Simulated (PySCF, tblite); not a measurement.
**C5H7BCl2: geometry, infrared bands and NMR shifts**

What infrared bands and NMR shifts should C5H7BCl2 (`CC=C=C(C)B(Cl)Cl`) show?

Computed with tblite 0.8.0 and PySCF 2.14.0, with density-fitted response routines of our own, on a single molecule in the gas phase. Atoms are numbered from 0 throughout.

### 1 The molecule as given

15 atoms, charge 0, multiplicity 1; geometry from: force field or distance geometry start.

Bonds of the start (Å): C0–C1 1.47, C1–C2 1.30, C2–C3 1.33, C3–C4 1.44, C3–B5 1.54, B5–Cl6 1.84, B5–Cl7 1.84, C0–H8 1.11, C0–H9 1.12, C0–H10 1.12, C1–H11 1.06, C4–H12 1.11, C4–H13 1.11, C4–H14 1.13.

### 2 Relaxing the molecule with GFN2-xTB

Job settings and geometry (Å):

```
{"job": {"kind": "relax", "xc": "GFN2-xTB", "basis": "xTB"}, "charge": 0, "multiplicity": 1}
C      2.338200    -0.779400    -0.063700
C      1.372400    -0.281100     0.933100
C      0.190500    -0.007800     0.479700
C     -1.005900     0.274600    -0.017700
C     -1.211700     1.629400    -0.475500
B     -2.012400    -0.892700    -0.018900
Cl    -2.233800    -1.990300    -1.477100
Cl    -2.962800    -1.329300     1.495100
H      3.272500    -1.020000     0.478400
H      2.549900     0.074700    -0.763000
H      1.945800    -1.610100    -0.696800
H      1.520900    -0.136400     1.970500
H     -2.242500     1.765100    -0.871900
H     -1.050900     2.416500     0.296700
H     -0.474600     1.894700    -1.290700
```

On the command line:

```
> OMP_NUM_THREADS=1 python probes_run.py task.json out
```

This one command runs all jobs of the session in turn.

Log:

```text
step      E/eV     max force
  0    -668.81575    3.363
  1    -669.13331    2.141
  2    -669.21974    3.347
  3    -669.31177    0.850
  4    -669.34526    0.504
  5    -669.37105    0.340
  6    -669.38168    0.320
  7    -669.39107    0.250
  8    -669.39654    0.211
  9    -669.40070    0.145
 10    -669.40431    0.160
 11    -669.40767    0.142
 12    -669.41076    0.181
 13    -669.41424    0.195
 14    -669.41845    0.184
 15    -669.42330    0.237
 16    -669.42823    0.192
 17    -669.43286    0.180
 18    -669.43728    0.157
 19    -669.44138    0.178
 20    -669.44506    0.178
 21    -669.44858    0.169
 22    -669.45192    0.158
 23    -669.45474    0.119
 24    -669.45661    0.087
 25    -669.45761    0.065
 26    -669.45836    0.072
 27    -669.45934    0.086
 28    -669.46057    0.098
 29    -669.46187    0.087
 30    -669.46309    0.096
 31    -669.46447    0.100
 32    -669.46638    0.122
 33    -669.46905    0.135
 34    -669.47223    0.147
 35    -669.47526    0.135
 36    -669.47771    0.139
 37    -669.48000    0.120
 38    -669.48277    0.135
 39    -669.48615    0.151
 40    -669.48990    0.176
 41    -669.49401    0.173
 42    -669.49645    0.297
 43    -669.50350    0.211
 44    -669.51130    0.184
 45    -669.52902    0.237
 46    -669.53953    0.395
 47    -669.55219    0.420
 48    -669.56697    0.553
 49    -669.59009    0.566
 50    -669.60607    0.453
 51    -669.62352    0.364
 52    -669.63001    0.331
 53    -669.63804    0.225
 54    -669.64961    0.328
 55    -669.65663    0.293
 56    -669.66784    0.270
 57    -669.67795    0.235
 58    -669.69127    0.285
 59    -669.70665    0.258
 60    -669.71401    0.238
 61    -669.72176    0.131
 62    -669.72592    0.178
 63    -669.73354    0.234
 64    -669.74144    0.219
 65    -669.74580    0.154
 66    -669.75007    0.142
 67    -669.75336    0.131
 68    -669.75537    0.130
 69    -669.75693    0.070
 70    -669.75782    0.068
 71    -669.75870    0.079
 72    -669.75953    0.063
 73    -669.75999    0.034
 74    -669.76020    0.025
 75    -669.76035    0.026
 76    -669.76055    0.030
 77    -669.76073    0.032
 78    -669.76085    0.033
 79    -669.76096    0.032
 80    -669.76114    0.039
 81    -669.76150    0.045
 82    -669.76209    0.058
 83    -669.76281    0.072
 84    -669.76352    0.078
 85    -669.76425    0.065
 86    -669.76513    0.080
 87    -669.76624    0.084
 88    -669.76724    0.067
 89    -669.76787    0.050
 90    -669.76825    0.044
 91    -669.76857    0.040
 92    -669.76824    0.138
 93    -669.76909    0.036
 94    -669.76925    0.030
 95    -669.76947    0.026
 96    -669.76955    0.029
 97    -669.76981    0.040
 98    -669.77001    0.039
 99    -669.77014    0.033
100    -669.77031    0.038
101    -669.77063    0.046
102    -669.77122    0.065
103    -669.77208    0.088
104    -669.77309    0.093
105    -669.77420    0.078
106    -669.77506    0.092
107    -669.77564    0.126
108    -669.77635    0.080
109    -669.77682    0.027
110    -669.77712    0.039
111    -669.77727    0.034
112    -669.77744    0.035
113    -669.77760    0.036
114    -669.77783    0.035
115    -669.77818    0.047
116    -669.77859    0.062
117    -669.77930    0.079
118    -669.78034    0.082
119    -669.78167    0.096
120    -669.76512    0.586
121    -669.78310    0.049
122    -669.78369    0.046
123    -669.78485    0.070
124    -669.78520    0.044
125    -669.78560    0.055
126    -669.78622    0.060
127    -669.78668    0.051
128    -669.78705    0.045
129    -669.78726    0.042
130    -669.78740    0.030
131    -669.78751    0.023
132    -669.78767    0.017
133    -669.78777    0.019
134    -669.78787    0.028
135    -669.78797    0.033
136    -669.78811    0.032
137    -669.78832    0.037
138    -669.78872    0.048
139    -669.78948    0.063
140    -669.79053    0.067
141    -669.79135    0.047
142    -669.79170    0.059
143    -669.79123    0.103
144    -669.79199    0.033
145    -669.79207    0.018
146    -669.79216    0.016
147    -669.79224    0.016
148    -669.79226    0.016
149    -669.79229    0.017
150    -669.79231    0.015
151    -669.79234    0.018
152    -669.79238    0.019
153    -669.79242    0.024
154    -669.79247    0.027
155    -669.79253    0.025
156    -669.79259    0.025
157    -669.79264    0.019
158    -669.79268    0.008
```

The steps of the relaxation: (not every step is listed) (the energy doesn't fall at every step)

| step | energy from step 0 (eV) | largest force (eV/Å) |
| --- | --- | --- |
| 0 | 0.0000 | 3.3627 |
| 1 | -0.3176 | 2.1411 |
| 2 | -0.4040 | 3.3474 |
| 3 | -0.4960 | 0.8501 |
| 4 | -0.5295 | 0.5043 |
| 5 | -0.5553 | 0.3397 |
| 6 | -0.5659 | 0.3197 |
| 7 | -0.5753 | 0.2502 |
| 8 | -0.5808 | 0.2115 |
| 22 | -0.6362 | 0.1584 |
| 36 | -0.6620 | 0.1388 |
| 50 | -0.7903 | 0.4526 |
| 64 | -0.9257 | 0.2191 |
| 78 | -0.9451 | 0.0326 |
| 92 | -0.9525 | 0.1381 |
| 106 | -0.9593 | 0.0925 |
| 120 | -0.9494 | 0.5859 |
| 134 | -0.9721 | 0.0281 |
| 148 | -0.9765 | 0.0158 |
| 153 | -0.9767 | 0.0241 |
| 154 | -0.9767 | 0.0270 |
| 155 | -0.9768 | 0.0250 |
| 156 | -0.9768 | 0.0251 |
| 157 | -0.9769 | 0.0188 |
| 158 | -0.9769 | 0.0081 |

Distances of close pairs at the start and the end, largest changes first:

| bond | before (Å) | after (Å) | change (Å) |
| --- | --- | --- | --- |
| B5–Cl6 | 1.839 | 1.725 | -0.114 |
| B5–Cl7 | 1.840 | 1.727 | -0.113 |
| C3–C4 | 1.445 | 1.514 | +0.069 |
| C4–H14 | 1.131 | 1.087 | -0.044 |
| C0–H9 | 1.124 | 1.089 | -0.035 |
| C0–H10 | 1.116 | 1.086 | -0.029 |
| C4–H13 | 1.114 | 1.088 | -0.026 |
| C1–H11 | 1.058 | 1.083 | +0.025 |

The next job starts from the end point, and lists it.

### 3 Infrared spectrum with GFN2-xTB

Job settings and geometry (Å):

```
{"job": {"kind": "ir", "xc": "GFN2-xTB", "basis": "xTB"}, "charge": 0, "multiplicity": 1}
C      2.494347    -0.849354     0.068414
C      1.422105    -0.146366     0.845945
C      0.225354     0.078245     0.411535
C     -0.996815     0.274433    -0.034734
C     -1.329439     1.546274    -0.785397
B     -2.098515    -0.786651     0.209035
Cl    -3.704449    -0.541377    -0.369696
Cl    -1.753502    -2.248254     1.062391
H      2.809265    -1.743091     0.605048
H      3.360342    -0.198149    -0.042975
H      2.132858    -1.135329    -0.915188
H      1.700012     0.182651     1.839694
H     -1.710201     1.302613    -1.775311
H     -2.105925     2.095711    -0.256757
H     -0.449850     2.176633    -0.883914
```

Log:

```text
mode    cm-1     km/mol
  1      34.3      0.01
  2      63.9      0.38
  3     110.4      0.84
  4     121.0      0.00
  5     139.5      0.50
  6     158.2      1.80
  7     194.0      1.49
  8     241.5      1.52
  9     281.7      0.58
 10     310.4      2.20
 11     411.9      0.84
 12     484.8     16.97
 13     532.5      6.09
 14     566.3      3.00
 15     755.4     45.33
 16     764.7     78.07
 17     830.2     44.59
 18     972.3     50.87
 19    1017.9     53.44
 20    1023.4     29.76
 21    1033.9      6.09
 22    1081.1      3.96
 23    1177.2    111.80
 24    1194.8     28.65
 25    1388.9      9.82
 26    1392.4     11.17
 27    1401.1     49.18
 28    1472.3      8.75
 29    1473.8      6.65
 30    1478.4      7.10
 31    1485.8     13.30
 32    2040.7    275.64
 33    3007.5     22.31
 34    3018.9     13.08
 35    3019.3     26.75
 36    3024.1      9.27
 37    3030.6     19.30
 38    3048.0     22.40
 39    3057.3     23.49
```

Which atoms move in the most intense modes:

| cm⁻¹ | km/mol | atoms |
| --- | --- | --- |
| 755 | 45.3 | H11 59 %, B5 19 %, C1 11 % |
| 765 | 78.1 | B5 67 %, H11 16 % |
| 830 | 44.6 | B5 35 %, C4 16 %, C1 12 % |
| 972 | 50.9 | B5 22 %, C0 15 %, H14 12 % |
| 1018 | 53.4 | H12 25 %, H14 17 %, C4 12 %, H11 10 % |
| 1177 | 111.8 | C3 53 %, C4 13 %, B5 12 %, H11 11 % |
| 1401 | 49.2 | C1 33 %, C3 32 % |
| 2041 | 275.6 | C2 65 %, C1 21 %, C3 13 % |

### 4 Shielding tensors: PBE0/pcSseg-1

Settings changed since step 3:

```diff
@@ -1,2 +1,2 @@
-{"job": {"kind": "ir", "xc": "GFN2-xTB", "basis": "xTB"}, "charge": 0, "multiplicity": 1}
+{"job": {"kind": "nmr", "xc": "PBE0", "basis": "pcSseg-1"}, "charge": 0, "multiplicity": 1}
 C      2.494347    -0.849354     0.068414
```

Method: GIAO PBE0/pcSseg-1 NMR shielding, non-relativistic, gas phase.

Log:

```text
coarse grid: 14104 points
cycle   1  E = -1139.3101839521  dE =  1.029e+00  |g| = 3.822e-01  |ddm| = 3.825e+00
cycle   2  E = -1139.3091561775  dE =  1.028e-03  |g| = 4.054e-01  |ddm| = 7.334e-01
cycle   3  E = -1139.3504079005  dE = -4.125e-02  |g| = 6.149e-02  |ddm| = 3.885e-01
cycle   4  E = -1139.3511182207  dE = -7.103e-04  |g| = 3.766e-02  |ddm| = 1.182e-01
cycle   5  E = -1139.3514781674  dE = -3.599e-04  |g| = 1.006e-02  |ddm| = 5.175e-02
cycle   6  E = -1139.3515022402  dE = -2.407e-05  |g| = 1.856e-03  |ddm| = 1.038e-02
cycle   7  E = -1139.3515029936  dE = -7.534e-07  |g| = 7.874e-04  |ddm| = 2.668e-03
final grid: 128344 points
cycle   8  E = -1139.3959457664  dE = -3.942e-05  |g| = 7.677e-03  |ddm| = 4.032e-02
cycle   9  E = -1139.3959442398  dE =  1.527e-06  |g| = 7.782e-03  |ddm| = 1.703e-02
cycle  10  E = -1139.3959603658  dE = -1.613e-05  |g| = 7.182e-04  |ddm| = 9.091e-03
cycle  11  E = -1139.3959604414  dE = -7.556e-08  |g| = 2.394e-04  |ddm| = 9.930e-04
cycle  12  E = -1139.3959604544  dE = -1.304e-08  |g| = 8.792e-05  |ddm| = 3.382e-04
cycle  13  E = -1139.3959604565  dE = -2.095e-09  |g| = 1.658e-05  |ddm| = 1.142e-04
cycle  14  E = -1139.3959604566  dE = -6.412e-11  |g| = 5.707e-06  |ddm| = 1.944e-05
converged SCF energy = -1139.3959604566

GIAO shielding tensors (ppm)
atom      isotropic    diamagn.    paramagn.     s11        s22        s33       span
  0 C      170.717     248.977     -78.260    162.849    165.810    183.490     20.641
  1 C       97.741     263.384    -165.643     10.546    120.323    162.356    151.810
  2 C      -44.744     259.896    -304.640    -79.211    -59.901      4.879     84.090
  3 C       82.716     265.049    -182.333     12.442     77.203    158.504    146.062
  4 C      165.473     246.046     -80.573    152.881    162.676    180.863     27.981
  5 B       45.995     190.650    -144.655     14.577     38.692     84.716     70.140
  6 Cl     702.281    1146.658    -444.376    440.558    725.064    941.222    500.664
  7 Cl     714.645    1148.004    -433.358    446.837    778.555    918.545    471.708
  8 H       29.733      28.719       1.015     25.376     27.708     36.115     10.739
  9 H       29.845      28.727       1.118     25.436     27.374     36.724     11.288
 10 H       29.955      31.210      -1.255     26.115     29.599     34.150      8.035
 11 H       26.229      31.702      -5.473     23.375     27.281     28.031      4.656
 12 H       29.624      29.397       0.227     25.449     28.744     34.681      9.232
 13 H       29.626      28.686       0.940     25.373     28.597     34.908      9.536
 14 H       29.941      30.480      -0.539     25.150     29.057     35.616     10.466
```

Wall time 46 s (1 thread of Arm Neoverse V1, shared host); peak memory 0.96 GiB.

The references, computed at this level on geometries of the same kind, shield at (ppm): 1H TMS 31.72, 13C TMS 186.9, 11B BF3·OEt2 100.1, 35Cl HCl 950. Their shielding less the atom's gives the shift. The references are single molecules in the gas phase. Atoms listed in one row are averaged.

| atoms | environment | σ (ppm) | δ (ppm) | δ scaled to CDCl3 |
| --- | --- | --- | --- | --- |
| C2 | central carbon of an allene | -44.7 | 231.7 | 224.2 |
| C3 | terminal carbon of a cumulated C=C=C unit | 82.7 | 104.2 | 99.8 |
| C1 | terminal carbon of a cumulated C=C=C unit | 97.7 | 89.2 | 85.1 |
| C4 | allylic methyl carbon | 165.5 | 21.5 | 19.0 |
| C0 | allylic methyl carbon | 170.7 | 16.2 | 13.9 |
| H11 | hydrogen on a terminal carbon of a cumulated C=C=C unit | 26.23 | 5.49 | 5.28 |
| H12, H13, H14 | hydrogen on an allylic methyl carbon | 29.73 | 1.99 | 1.98 |
| H8, H9, H10 | hydrogen on an allylic methyl carbon | 29.84 | 1.87 | 1.87 |
| B5 | boron bonded to C, 2 Cl | 46.0 | 54.1 | – |
| Cl6, Cl7 | chlorine bonded to B | 708 | 241 | – |

The scaled column applies a straight-line fit of computed shieldings to shifts measured in CDCl3, with any fitted terms for Cl, Br or S neighbours (root-mean-square error 0.16 ppm for H, 1.9 ppm for C).

Charges from the same density, by scheme (e):

| atoms | Mulliken | IAO | Hirshfeld | ESP fit |
| --- | --- | --- | --- | --- |
| C0 | -0.22 | -0.41 | -0.11 | -0.32 |
| C1 | -0.29 | -0.19 | -0.05 | 0.08 |
| C2 | 0.13 | 0.07 | 0.02 | -0.42 |
| C3 | -0.54 | -0.18 | -0.10 | 0.45 |
| C4 | -0.16 | -0.41 | -0.12 | -0.51 |
| B5 | 0.56 | 0.12 | 0.15 | 0.04 |
| Cl6, Cl7 | -0.19 | -0.05 | -0.06 | -0.10 |

Mayer bond orders: C0–C1 1.06, C1–C2 1.93, C2–C3 1.82, C3–C4 1.06, C3–B5 0.97, B5–Cl6 1.12, B5–Cl7 1.15.

### 5 Outcome

| quantity | value |
| --- | --- |
| strongest single infrared mode (GFN2-xTB) | 2041 cm⁻¹, 276 km/mol |
| zero-point energy (GFN2-xTB) | 67.0 kcal/mol |
| 13C shifts against TMS (PBE0/pcSseg-1) | 231.7, 104.2, 89.2, 21.5, 16.2 ppm |
| 1H shifts against TMS (PBE0/pcSseg-1, means over atoms taken as alike) | 5.49, 1.99, 1.87 ppm |
| 11B shifts against BF3·OEt2 (PBE0/pcSseg-1) | 54.1 ppm |
| 35Cl shifts against HCl (PBE0/pcSseg-1, means over atoms taken as alike) | 241 ppm |

**Reading.** The optimisation took 158 steps and gained 0.977 eV; among the close pairs (by a distance rule), B5–Cl6 changed most, from 1.839 to 1.725 Å. No mode is imaginary among the 39: a minimum at this level. The strongest single mode, at 2041 cm⁻¹, moves mainly C2. GFN2-xTB is a fitted tight-binding method: band positions and strengths are rough. Its intensities can rank the bands wrongly. C2 (central carbon of an allene) lies farthest downfield among carbon, at 231.7 ppm; the central sp carbon of an allene is among the most deshielded carbons of hydrocarbons. The most deshielded hydrogen is H11 (hydrogen on a terminal carbon of a cumulated C=C=C unit), at 5.49 ppm: olefinic region. At PBE0/pcSseg-1: The widest tensor belongs to Cl6, Cl7: span 486 ppm, with a paramagnetic part of -439 ppm.
